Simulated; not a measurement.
# interstitial B in Li: molecular dynamics

The plan is to see whether the interstitial stays in its void or moves on. The start is relaxed first. Runs: 200 steps of 1 fs at constant energy, with velocities drawn for 2400 K; 300 steps of 1 fs at constant energy, with velocities drawn for 1680 K. The host cell (bcc) has 16 atoms; the extra atom is the last.

Program: an electronic-structure code. Level of theory: DFT PBEsol, plane waves, PAW, scalar-relativistic, no spin polarisation. These are calculated values, not measurements.

## Step 1: The system as given

The cell holds 17 atoms (BLi16): a = 6.980 Å, b = 6.980 Å, c = 6.980 Å, α = 90.00°, β = 90.00°, γ = 90.00°.

Structure file:

```
Li B
1.0
     6.98000    0.00000    0.00000
     0.00000    6.98000    0.00000
     0.00000    0.00000    6.98000
Li B
16 1
Direct
  0.00000 0.00000 0.00000
  0.50000 0.00000 0.00000
  0.00000 0.50000 0.00000
  0.00000 0.00000 0.50000
  0.25000 0.25000 0.25000
  0.50000 0.50000 0.00000
  0.50000 0.00000 0.50000
  0.75000 0.25000 0.25000
  0.00000 0.50000 0.50000
  0.25000 0.75000 0.25000
  0.25000 0.25000 0.75000
  0.50000 0.50000 0.50000
  0.75000 0.75000 0.25000
  0.75000 0.25000 0.75000
  0.25000 0.75000 0.75000
  0.75000 0.75000 0.75000
  0.75146 0.37554 0.99681
```

## Step 2: Preparing the start

File input.yaml:

```yaml
accuracy: low
crystal:
  lattice:
    - [6.98, 0.0, 0.0]
    - [0.0, 6.98, 0.0]
    - [0.0, 0.0, 6.98]
  atoms:
    - { symbol: Li, position: [0.0, 0.0, 0.0] }
    - { symbol: Li, position: [0.5, 0.0, 0.0] }
    - { symbol: Li, position: [0.0, 0.5, 0.0] }
    - { symbol: Li, position: [0.0, 0.0, 0.5] }
    - { symbol: Li, position: [0.25, 0.25, 0.25] }
    - { symbol: Li, position: [0.5, 0.5, 0.0] }
    - { symbol: Li, position: [0.5, 0.0, 0.5] }
    - { symbol: Li, position: [0.75, 0.25, 0.25] }
    - { symbol: Li, position: [0.0, 0.5, 0.5] }
    - { symbol: Li, position: [0.25, 0.75, 0.25] }
    - { symbol: Li, position: [0.25, 0.25, 0.75] }
    - { symbol: Li, position: [0.5, 0.5, 0.5] }
    - { symbol: Li, position: [0.75, 0.75, 0.25] }
    - { symbol: Li, position: [0.75, 0.25, 0.75] }
    - { symbol: Li, position: [0.25, 0.75, 0.75] }
    - { symbol: Li, position: [0.75, 0.75, 0.75] }
    - { symbol: B, position: [0.7514581, 0.3755435, -0.0031902] }
basis:
  ecutwfc: 420.0
kpoints:
  mp_grid: { grid: [2, 2, 2] }
hamiltonian:
  xc: pbesol
scf:
  occupations: { method: fermi_dirac, width: 0.1 }
  lower_state_search: "off"
relax:
  f_tol: 0.08
  max_steps: 25
  adjacent_minimum: "off"
```

The run is started by

```
$ dft run input.yaml --threads 1 --pin off --max-ram 3072MiB --backend cpu --events-out ev --progress --plain --runs-dir out
```

What it wrote:

```text
Warning: RAYON_NUM_THREADS=1 ignored (pool sized by the plan → 1); use --threads N
Engine: dft, x86_64-unknown-linux-gnu
Pseudopotentials: kind: paw
Pseudopotential: Li, paw, valence charge 3, recommended cutoff 420 eV (normal), Li.paw
Pseudopotential: B, paw, valence charge 3, recommended cutoff 420 eV (normal), B.paw
Functional definition: PBEsol
  exchange = pbesol_x
  correlation = pbesol_c
Crystal: 17 atoms, lattice volume = 340.068 Å³
Basis set: ecut = 420 eV, 6667 PW (Γ), exchange–correlation on 96×96×96 points (8 copies of the dense FFT grid, shifted against one another)
Bands: 43, of which v1, the nominal top of the filled ones, is band 26 counted from 1 (25 counted from 0)
Symmetry: 1 space group operations
Space group: P1 (ITA 1), of the structure as read, at distance tolerance 7.0e-5 Å
k-points: 8
Non-local potential: Li, projectors of the file, l = 0: 3, l = 1: 2, l = 2: 1
Non-local potential: B, projectors of the file, l = 0: 2, l = 1: 2, l = 2: 1
PAW form: soft (Blöchl's): semilocal exchange-correlation on the pseudo side does not see the compensation charge
PAW frozen core: B, regenerated for the run's functional, and the local potential with it (the file was generated under x = pbe(κ = 0.804, μ = 0.2195149727645171), c = pbe(β = 0.06672455060314922))
PAW one-centre angular grid: Li, 110 points (default); XC on 64 Gauss nodes
PAW one-centre angular grid: B, 110 points (default); XC on 64 Gauss nodes
Initial density: superposition of atomic densities (neutral atoms: chi_scale 0, normalization atom), corrected by the library's trained network
Initial wavefunctions: pseudopotential atomic-orbital guess
Functional: x = pbesol(κ = 0.804, μ = 0.12345679012345678), c = pbesol(β = 0.046)
SCF iter   1: F=—  HF=-3397.839758 eV  |F-HF|=—  |Δ(HF+E_count)|=         —  Δρ=3.58e-3  dr2=1.67e-1  ethr=1.77e-3  ⟨swp⟩=11.2  Hψ=2095  notcnv=0  defer=7
preconditioner: auto → Kerker (q_TF=auto, 1.989 Å⁻¹)  [metal: Δε(μ)=0.100 eV  Ē_g=4.437 eV  σ=0.100 eV  W_gap=0.24  n_scr=32 (ndim 8)  ℏωp=8.8 eV  f_vac=0.000  D(μ)=8.88/eV (n_scr^D=56)]
SCF iter   2: F=—  HF=-3397.818133 eV  |F-HF|=—  |Δ(HF+E_count)|=   2.16e-2  Δρ=1.80e-3  dr2=4.26e-2  ethr=3.28e-4  ⟨swp⟩=1.0  Hψ=408  notcnv=0  defer=10
SCF iter   3: F=—  HF=-3397.811934 eV  |F-HF|=—  |Δ(HF+E_count)|=   6.20e-3  Δρ=3.05e-4  dr2=9.78e-4  ethr=8.35e-5  ⟨swp⟩=1.0  Hψ=318  notcnv=0  defer=10
SCF iter   4: F=—  HF=-3397.811780 eV  |F-HF|=—  |Δ(HF+E_count)|=   1.54e-4  Δρ=6.77e-5  dr2=4.13e-5  ethr=1.92e-6  ⟨swp⟩=1.9  Hψ=331  notcnv=0  defer=10
iter 5 did not close the SCF: its close was put off for the readings that it lacked (scf_convergence_deferred on its scf_iter line)
SCF iter   5: F=-3397.811773 eV  HF=-3397.811774 eV  |F-HF|=1.17e-6  |Δ(HF+E_count)|=   5.37e-6  Δρ=1.92e-5  dr2=2.90e-6  ethr=8.10e-8  ⟨swp⟩=1.9  Hψ=348  notcnv=0  defer=10
SCF iter   6: F=-3397.811774 eV  HF=-3397.811774 eV  |F-HF|=4.51e-8  |Δ(HF+E_count)|=   4.15e-7  Δρ=3.64e-6  dr2=1.12e-7  ethr=5.69e-9  ⟨swp⟩=1.4  Hψ=739  notcnv=0
SCF 1 converged in 6 iterations: F = -3397.811774 eV  dr2 = 1.12e-7
relax step   1: F+E_penalty+E_count = -3397.81177374 eV  Δ(F+E_penalty+E_count) = +0.000e0 eV  max|allowed force component| = 1.050e0 eV/Å  Δτ_max = 0.0000 Å  (6 SCF iters, dr2 threshold 1.00e-4 eV, accepted)
Initial density: handed on by an earlier stage of this run
Initial wavefunctions: those handed on with the density
iter 1 solved again at ethr=8.92e-4 eV; its pass at ethr=3.10e-3 eV (dr2=4.55e-1 eV) is discarded
SCF iter   1: F=—  HF=-3398.443108 eV  |F-HF|=—  |Δ(HF+E_count)|=         —  Δρ=6.44e-3  dr2=4.62e-1  ethr=8.92e-4  ⟨swp⟩=1.0  Hψ=1386  notcnv=0  defer=19
preconditioner: auto → Kerker (q_TF=auto, 1.989 Å⁻¹)  [metal: Δε(μ)=0.013 eV  Ē_g=4.433 eV  σ=0.100 eV  W_gap=0.03  n_scr=32 (ndim 8)  ℏωp=8.8 eV  f_vac=0.000  D(μ)=8.77/eV (n_scr^D=56)]
SCF iter   2: F=—  HF=-3398.391118 eV  |F-HF|=—  |Δ(HF+E_count)|=   5.20e-2  Δρ=2.98e-3  dr2=8.89e-2  ethr=8.92e-4  ⟨swp⟩=1.0  Hψ=318  notcnv=0  defer=19
SCF iter   3: F=—  HF=-3398.377956 eV  |F-HF|=—  |Δ(HF+E_count)|=   1.32e-2  Δρ=4.17e-4  dr2=2.34e-3  ethr=1.74e-4  ⟨swp⟩=1.8  Hψ=362  notcnv=0  defer=19
SCF iter   4: F=—  HF=-3398.377552 eV  |F-HF|=—  |Δ(HF+E_count)|=   4.04e-4  Δρ=1.24e-4  dr2=1.34e-4  ethr=4.58e-6  ⟨swp⟩=1.2  Hψ=402  notcnv=0  defer=21
iter 5 did not close the SCF: its close was put off for the readings that it lacked (scf_convergence_deferred on its scf_iter line)
SCF iter   5: F=-3398.377530 eV  HF=-3398.377534 eV  |F-HF|=3.60e-6  |Δ(HF+E_count)|=   1.83e-5  Δρ=2.04e-5  dr2=5.52e-6  ethr=2.63e-7  ⟨swp⟩=2.0  Hψ=382  notcnv=0  defer=21
SCF iter   6: F=-3398.377533 eV  HF=-3398.377533 eV  |F-HF|=4.63e-8  |Δ(HF+E_count)|=   8.17e-7  Δρ=3.79e-6  dr2=1.28e-7  ethr=1.08e-8  ⟨swp⟩=1.9  Hψ=736  notcnv=0
SCF 2 converged in 6 iterations: F = -3398.377533 eV  dr2 = 1.28e-7
relax step   2: F+E_penalty+E_count = -3398.37753267 eV  Δ(F+E_penalty+E_count) = -5.658e-1 eV  max|allowed force component| = 5.240e-1 eV/Å  Δτ_max = 0.1950 Å  (6 SCF iters, dr2 threshold 6.90e-5 eV, accepted)
iter 1 solved again at ethr=4.91e-4 eV; its pass at ethr=3.10e-3 eV (dr2=2.51e-1 eV) is discarded
SCF iter   1: F=—  HF=-3398.711282 eV  |F-HF|=—  |Δ(HF+E_count)|=         —  Δρ=4.55e-3  dr2=2.54e-1  ethr=4.91e-4  ⟨swp⟩=1.0  Hψ=1419  notcnv=0  defer=18
preconditioner: auto → Kerker (q_TF=auto, 1.989 Å⁻¹)  [metal: Δε(μ)=0.145 eV  Ē_g=4.455 eV  σ=0.100 eV  W_gap=0.34  n_scr=32 (ndim 8)  ℏωp=8.8 eV  f_vac=0.000  D(μ)=7.66/eV (n_scr^D=56)]
SCF iter   2: F=—  HF=-3398.678061 eV  |F-HF|=—  |Δ(HF+E_count)|=   3.32e-2  Δρ=1.58e-3  dr2=4.90e-2  ethr=4.91e-4  ⟨swp⟩=2.0  Hψ=363  notcnv=0  defer=18
SCF iter   3: F=—  HF=-3398.672380 eV  |F-HF|=—  |Δ(HF+E_count)|=   5.68e-3  Δρ=9.12e-4  dr2=1.69e-2  ethr=9.61e-5  ⟨swp⟩=1.0  Hψ=408  notcnv=0  defer=20
SCF iter   4: F=—  HF=-3398.669202 eV  |F-HF|=—  |Δ(HF+E_count)|=   3.18e-3  Δρ=1.32e-4  dr2=1.53e-4  ethr=3.32e-5  ⟨swp⟩=1.8  Hψ=329  notcnv=0  defer=20
iter 5 did not close the SCF: its close was put off for the readings that it lacked (scf_convergence_deferred on its scf_iter line)
SCF iter   5: F=-3398.669174 eV  HF=-3398.669179 eV  |F-HF|=4.62e-6  |Δ(HF+E_count)|=   2.33e-5  Δρ=2.39e-5  dr2=7.30e-6  ethr=3.00e-7  ⟨swp⟩=2.0  Hψ=381  notcnv=0  defer=20
SCF iter   6: F=-3398.669177 eV  HF=-3398.669178 eV  |F-HF|=1.49e-7  |Δ(HF+E_count)|=   1.36e-6  Δρ=6.53e-6  dr2=3.50e-7  ethr=1.43e-8  ⟨swp⟩=2.0  Hψ=782  notcnv=0
SCF 3 converged in 6 iterations: F = -3398.669177 eV  dr2 = 3.50e-7
relax step   3: F+E_penalty+E_count = -3398.66917738 eV  Δ(F+E_penalty+E_count) = -2.916e-1 eV  max|allowed force component| = 1.179e-1 eV/Å  Δτ_max = 0.1950 Å  (6 SCF iters, dr2 threshold 1.72e-5 eV, accepted)
iter 1 solved again at ethr=2.12e-3 eV; its pass at ethr=3.10e-3 eV (dr2=1.08e0 eV) is discarded
SCF iter   1: F=—  HF=-3398.925250 eV  |F-HF|=—  |Δ(HF+E_count)|=         —  Δρ=7.68e-3  dr2=1.06e0  ethr=2.12e-3  ⟨swp⟩=1.0  Hψ=1476  notcnv=0  defer=10
preconditioner: auto → Kerker (q_TF=auto, 1.989 Å⁻¹)  [metal: Δε(μ)=0.086 eV  Ē_g=4.550 eV  σ=0.100 eV  W_gap=0.21  n_scr=32 (ndim 8)  ℏωp=8.8 eV  f_vac=0.000  D(μ)=8.16/eV (n_scr^D=56)]
SCF iter   2: F=—  HF=-3398.832545 eV  |F-HF|=—  |Δ(HF+E_count)|=   9.27e-2  Δρ=3.33e-3  dr2=2.16e-1  ethr=2.08e-3  ⟨swp⟩=1.0  Hψ=319  notcnv=0  defer=13
SCF iter   3: F=—  HF=-3398.806089 eV  |F-HF|=—  |Δ(HF+E_count)|=   2.65e-2  Δρ=5.70e-4  dr2=5.95e-3  ethr=4.23e-4  ⟨swp⟩=1.2  Hψ=410  notcnv=0  defer=22
SCF iter   4: F=—  HF=-3398.805147 eV  |F-HF|=—  |Δ(HF+E_count)|=   9.42e-4  Δρ=1.55e-4  dr2=2.48e-4  ethr=1.17e-5  ⟨swp⟩=1.9  Hψ=353  notcnv=0  defer=22
SCF iter   5: F=—  HF=-3398.805110 eV  |F-HF|=—  |Δ(HF+E_count)|=   3.69e-5  Δρ=2.79e-5  dr2=1.01e-5  ethr=4.87e-7  ⟨swp⟩=1.8  Hψ=338  notcnv=0  defer=22
SCF iter   6: F=—  HF=-3398.805086 eV  |F-HF|=—  |Δ(HF+E_count)|=   2.41e-5  Δρ=5.28e-6  dr2=2.49e-7  ethr=1.99e-8  ⟨swp⟩=2.0  Hψ=374  notcnv=0  defer=22
SCF iter   7: F=-3398.805086 eV  HF=-3398.805086 eV  |F-HF|=5.29e-9  |Δ(HF+E_count)|=   3.98e-8  Δρ=1.14e-6  dr2=1.17e-8  ethr=1.96e-10  ⟨swp⟩=4.0  Hψ=834  notcnv=0
SCF 4 converged in 7 iterations: F = -3398.805086 eV  dr2 = 1.17e-8
relax step   4: F+E_penalty+E_count = -3398.80508589 eV  Δ(F+E_penalty+E_count) = -1.359e-1 eV  max|allowed force component| = 1.197e-1 eV/Å  Δτ_max = 0.2000 Å  (7 SCF iters, accepted)
iter 1 solved again at ethr=2.59e-4 eV; its pass at ethr=3.10e-3 eV (dr2=1.32e-1 eV) is discarded
SCF iter   1: F=—  HF=-3398.841795 eV  |F-HF|=—  |Δ(HF+E_count)|=         —  Δρ=2.92e-3  dr2=1.59e-1  ethr=2.59e-4  ⟨swp⟩=1.0  Hψ=1273  notcnv=0  defer=25
eigensolver tolerance schedule calibrated: the retry pair's looser diagonalisation under-reported the residual by θ = 0.17 (0.16/decade); ethr = c·dr2/N_el runs at the constant in force after the calibration composes with the one it found (an armed cap, an earlier calibration), c = 4.1e-2
preconditioner: auto → Kerker (q_TF=auto, 1.989 Å⁻¹)  [metal: Δε(μ)=0.028 eV  Ē_g=4.444 eV  σ=0.100 eV  W_gap=0.07  n_scr=32 (ndim 8)  ℏωp=8.8 eV  f_vac=0.000  D(μ)=7.88/eV (n_scr^D=56)]
SCF iter   2: F=—  HF=-3398.827566 eV  |F-HF|=—  |Δ(HF+E_count)|=   1.42e-2  Δρ=1.21e-3  dr2=2.89e-2  ethr=1.28e-4  ⟨swp⟩=1.0  Hψ=319  notcnv=0  defer=25
SCF iter   3: F=—  HF=-3398.824323 eV  |F-HF|=—  |Δ(HF+E_count)|=   3.24e-3  Δρ=2.50e-4  dr2=7.54e-4  ethr=2.32e-5  ⟨swp⟩=1.8  Hψ=331  notcnv=0  defer=25
SCF iter   4: F=—  HF=-3398.824162 eV  |F-HF|=—  |Δ(HF+E_count)|=   1.61e-4  Δρ=4.28e-5  dr2=1.67e-5  ethr=6.05e-7  ⟨swp⟩=2.0  Hψ=402  notcnv=0  defer=25
SCF iter   5: F=—  HF=-3398.824084 eV  |F-HF|=—  |Δ(HF+E_count)|=   7.85e-5  Δρ=9.85e-6  dr2=8.91e-7  ethr=1.34e-8  ⟨swp⟩=2.0  Hψ=406  notcnv=0  defer=25
SCF iter   6: F=-3398.824084 eV  HF=-3398.824084 eV  |F-HF|=5.56e-9  |Δ(HF+E_count)|=   1.66e-7  Δρ=1.74e-6  dr2=2.07e-8  ethr=8.02e-11  ⟨swp⟩=4.0  Hψ=869  notcnv=0
SCF 5 converged in 6 iterations: F = -3398.824084 eV  dr2 = 2.07e-8
relax step   5: F+E_penalty+E_count = -3398.82408373 eV  Δ(F+E_penalty+E_count) = -1.900e-2 eV  max|allowed force component| = 5.666e-2 eV/Å  Δτ_max = 0.0898 Å  (6 SCF iters, accepted)
SCF converged after 6 iterations
Free energy (F): -3398.824084 eV
Harris-Foulkes:  -3398.824084 eV  (|F-HF|=5.56e-9)
Internal energy: -3398.564917 eV  (E = F + TS)
E sigma→0 (E₀):  -3398.694500 eV
Entropy (-TS):   -0.259167 eV (-15.245 meV/atom)
Fermi energy:    0.954312 eV
--- Per-component energies (eV) ---
  E_band       = -1448.668902
  E_kinetic    = 379.040109
  E_local      = -2224.695196  (includes V_loc(G=0)·N_el)
  E_nonlocal   = -517.887304
  E_hartree    = 671.473332
  E_xc         = -187.635160
  E_vxc        = -239.661165  (∫ρ·V_xc dr)
  E_paw        = -388.711646  (= ΣΔE_a)
  E_vpaw       = -188.412890  (= ΣTr[D̂ρ^β])
  E_aug_tail   = 0.000230  (compensation charges beyond the density's cutoff)
  E_ewald      = -1130.163992
  E_core_change = 0.014711  (= ΣΔE_core)
  E_smearing   = -0.259167  (= −TS)
  E_closure    = -0.000000  (closes the sum)
  Σ components = -3398.824084   (vs F -3398.824084, Δ=0.00e0)
--- Forces (eV/Å), atoms counted from 1 ---
  atom   1  Li    -0.02751369     0.02088140     0.00082017
  atom   2  Li     0.02828235     0.02183706     0.00080628
  atom   3  Li    -0.05633845    -0.00063498     0.00006072
  atom   4  Li     0.01636719     0.00372451     0.00021197
  atom   5  Li    -0.00017913    -0.00323473    -0.01012754
  atom   6  Li     0.05634506     0.00048812     0.00006098
  atom   7  Li    -0.01613311     0.00333475     0.00018123
  atom   8  Li    -0.00003770    -0.00133080    -0.05657923
  atom   9  Li    -0.00860411     0.00277954     0.00036495
  atom  10  Li    -0.00007874    -0.00321112     0.01607855
  atom  11  Li    -0.00015373    -0.00256208     0.00813622
  atom  12  Li     0.00948488     0.00309304     0.00039046
  atom  13  Li    -0.00036118    -0.02205902    -0.02841086
  atom  14  Li    -0.00003719     0.00119475     0.05665727
  atom  15  Li    -0.00010935    -0.00408762    -0.01658130
  atom  16  Li    -0.00037587    -0.01992643     0.02669397
  atom  17  B     -0.00055626    -0.00028706     0.00123386
  max |Σ_I F_I| component: 2.30e-6 eV/Å
--- Relaxed structure (5 steps of the walk, 5 accepted, 0 SCFs on fresh bases) ---
  F+E_penalty+E_count = -3398.82408373 eV   max|allowed force component| = 5.666e-2 eV/Å
  atoms:
    - { symbol: Li, position: [-0.041736492442085445, 0.0732123960694753, -0.0002810978181663701] }
    - { symbol: Li, position: [0.5419018633080988, 0.07305141543989153, -0.0002780038368956203] }
    - { symbol: Li, position: [0.044841545120415056, 0.49075817999006077, -2.895844196912626e-5] }
    - { symbol: Li, position: [-0.025804298909296672, -0.04112972544706235, 0.499695544822103] }
    - { symbol: Li, position: [0.24998803312228077, 0.2322844693804919, 0.27879607437921033] }
    - { symbol: Li, position: [0.4555621425037186, 0.49047377256513347, -3.387229579116343e-5] }
    - { symbol: Li, position: [0.5258858875556724, -0.04102973489082798, 0.49969828946454786] }
    - { symbol: Li, position: [0.750022760610899, 0.2597709306924838, 0.29418689656452407] }
    - { symbol: Li, position: [0.028744721989117098, 0.5178005901476531, 0.500035658238475] }
    - { symbol: Li, position: [0.250136951619197, 0.7910452699756015, 0.22406120981481462] }
    - { symbol: Li, position: [0.24998336840703447, 0.23226631970612666, 0.7212699600774662] }
    - { symbol: Li, position: [0.47123370768142564, 0.5177876805350008, 0.5000305763406446] }
    - { symbol: Li, position: [0.7501240945220498, 0.6770891306354497, 0.20797889589221652] }
    - { symbol: Li, position: [0.7500174448123211, 0.25913572509182775, 0.7049047447535045] }
    - { symbol: Li, position: [0.2501401062433626, 0.791264056003026, 0.7757645734844517] }
    - { symbol: Li, position: [0.7501269571587152, 0.676721476948545, 0.7916585961906472] }
    - { symbol: B, position: [0.7502893066970746, 0.3750415471571233, -0.0006492876297833612] }
```

Wall time 17 s (1 thread of Intel Xeon Platinum 8488C (Sapphire Rapids), shared host); peak memory 0.57 GiB.

The steps of the relaxation:

| step | energy from step 1 (eV/cell) | largest force component (eV/Å) |
| --- | --- | --- |
| 1 | 0.0000 | 1.0504 |
| 2 | -0.5658 | 0.5240 |
| 3 | -0.8574 | 0.1179 |
| 4 | -0.9933 | 0.1197 |
| 5 | -1.0123 | 0.0567 |

Step 1 is the start.

The largest move, 0.59 Å, is shared by several atoms, Li16 among them.

## Step 3: Run 1

200 steps of 1 fs at constant energy, with velocities drawn for 2400 K, from the relaxed start.

File input.yaml:

```yaml
accuracy: low
crystal:
  lattice:
    - [6.98, 0.0, 0.0]
    - [0.0, 6.98, 0.0]
    - [0.0, 0.0, 6.98]
  atoms:
    - { symbol: Li, position: [-0.04173649, 0.0732124, -0.0002811] }
    - { symbol: Li, position: [0.54190186, 0.07305142, -0.000278] }
    - { symbol: Li, position: [0.04484155, 0.49075818, -2.896e-05] }
    - { symbol: Li, position: [-0.0258043, -0.04112973, 0.49969554] }
    - { symbol: Li, position: [0.24998803, 0.23228447, 0.27879607] }
    - { symbol: Li, position: [0.45556214, 0.49047377, -3.387e-05] }
    - { symbol: Li, position: [0.52588589, -0.04102973, 0.49969829] }
    - { symbol: Li, position: [0.75002276, 0.25977093, 0.2941869] }
    - { symbol: Li, position: [0.02874472, 0.51780059, 0.50003566] }
    - { symbol: Li, position: [0.25013695, 0.79104527, 0.22406121] }
    - { symbol: Li, position: [0.24998337, 0.23226632, 0.72126996] }
    - { symbol: Li, position: [0.47123371, 0.51778768, 0.50003058] }
    - { symbol: Li, position: [0.75012409, 0.67708913, 0.2079789] }
    - { symbol: Li, position: [0.75001744, 0.25913573, 0.70490474] }
    - { symbol: Li, position: [0.25014011, 0.79126406, 0.77576457] }
    - { symbol: Li, position: [0.75012696, 0.67672148, 0.7916586] }
    - { symbol: B, position: [0.75028931, 0.37504155, -0.00064929] }
basis:
  ecutwfc: 420.0
kpoints:
  mp_grid: { grid: [2, 2, 2] }
hamiltonian:
  xc: pbesol
scf:
  occupations: { method: fermi_dirac, width: 0.002 }
  lower_state_search: "off"
  max_iter: 92
md:
  timestep: 1
  n_steps: 200
  ensemble: nve
  temperature: 2400.0
  initial_velocities: maxwell_boltzmann
  seed: 123316
```

The run is started by

```
$ dft run input.yaml --threads 1 --pin off --max-ram 3072MiB --backend cpu --events-out ev --progress --plain --runs-dir out
```

What it wrote (excerpt; [...] marks lines left out):

```text
Warning: md: disabling space-group detection — thermal motion breaks the input geometry's symmetry, so no spatial operation reduces the k-mesh or symmetrises the density; time reversal is kept, so that k and −k are solved as one point where they differ and the mesh holds both, and exact [...]
Warning: RAYON_NUM_THREADS=1 ignored (pool sized by the plan → 1); use --threads N
[...]
[... 3 set-up lines as earlier in the session ...]
[...]
md step    18: t =    18.00 fs  T =  1370.8 K  F+E_penalty+E_count = -3396.53495328 eV  E_kin = 2.835092 eV  conserved = -3393.69986115 eV  (5 SCF iters)
[...]
md step    24: t =    24.00 fs  T =   998.8 K  F+E_penalty+E_count = -3395.76494684 eV  E_kin = 2.065660 eV  conserved = -3393.69928678 eV  (6 SCF iters)
md step    25: t =    25.00 fs  T =   960.3 K  F+E_penalty+E_count = -3395.68542646 eV  E_kin = 1.986156 eV  conserved = -3393.69927029 eV  (5 SCF iters)
md step    26: t =    26.00 fs  T =   929.6 K  F+E_penalty+E_count = -3395.62181926 eV  E_kin = 1.922534 eV  conserved = -3393.69928532 eV  (5 SCF iters)
```

## Step 4: More of the same log: dynamics from the start

Output, continued (excerpt; [...] marks lines left out):

```text
md step    27: t =    27.00 fs  T =   906.4 K  F+E_penalty+E_count = -3395.57385760 eV  E_kin = 1.874529 eV  conserved = -3393.69932843 eV  (5 SCF iters)
[...]
md step    47: t =    47.00 fs  T =  1029.6 K  F+E_penalty+E_count = -3395.82972140 eV  E_kin = 2.129361 eV  conserved = -3393.70036005 eV  (3 SCF iters)
[...]
  atom   4  Li    -0.06209187     0.01454598     0.00346327
  atom   5  Li     0.31187654    -0.29622663    -0.60153480
  atom   6  Li    -0.65721533     0.53232735    -0.19011141
  atom   7  Li    -0.21694776    -0.46489931     0.33649003
  atom   8  Li     0.07142067    -0.25671013     0.28312411
[...]
--- MD trajectory: 200 steps, t = 0.0 → 200.0 fs ---
  final state: T = 761.7 K   F+E_penalty+E_count = -3395.27537006 eV   E_kin = 1.575348 eV
  conserved energy: peak-to-peak 2.080e-3 eV (1.223e-4 eV/atom) over 200.0 fs
```

Run time: 7.6 min. Hardware: 1 thread of Intel Xeon Platinum 8488C (Sapphire Rapids), shared host; peak memory 0.61 GiB.

(Part 1 of 3 ends here.)
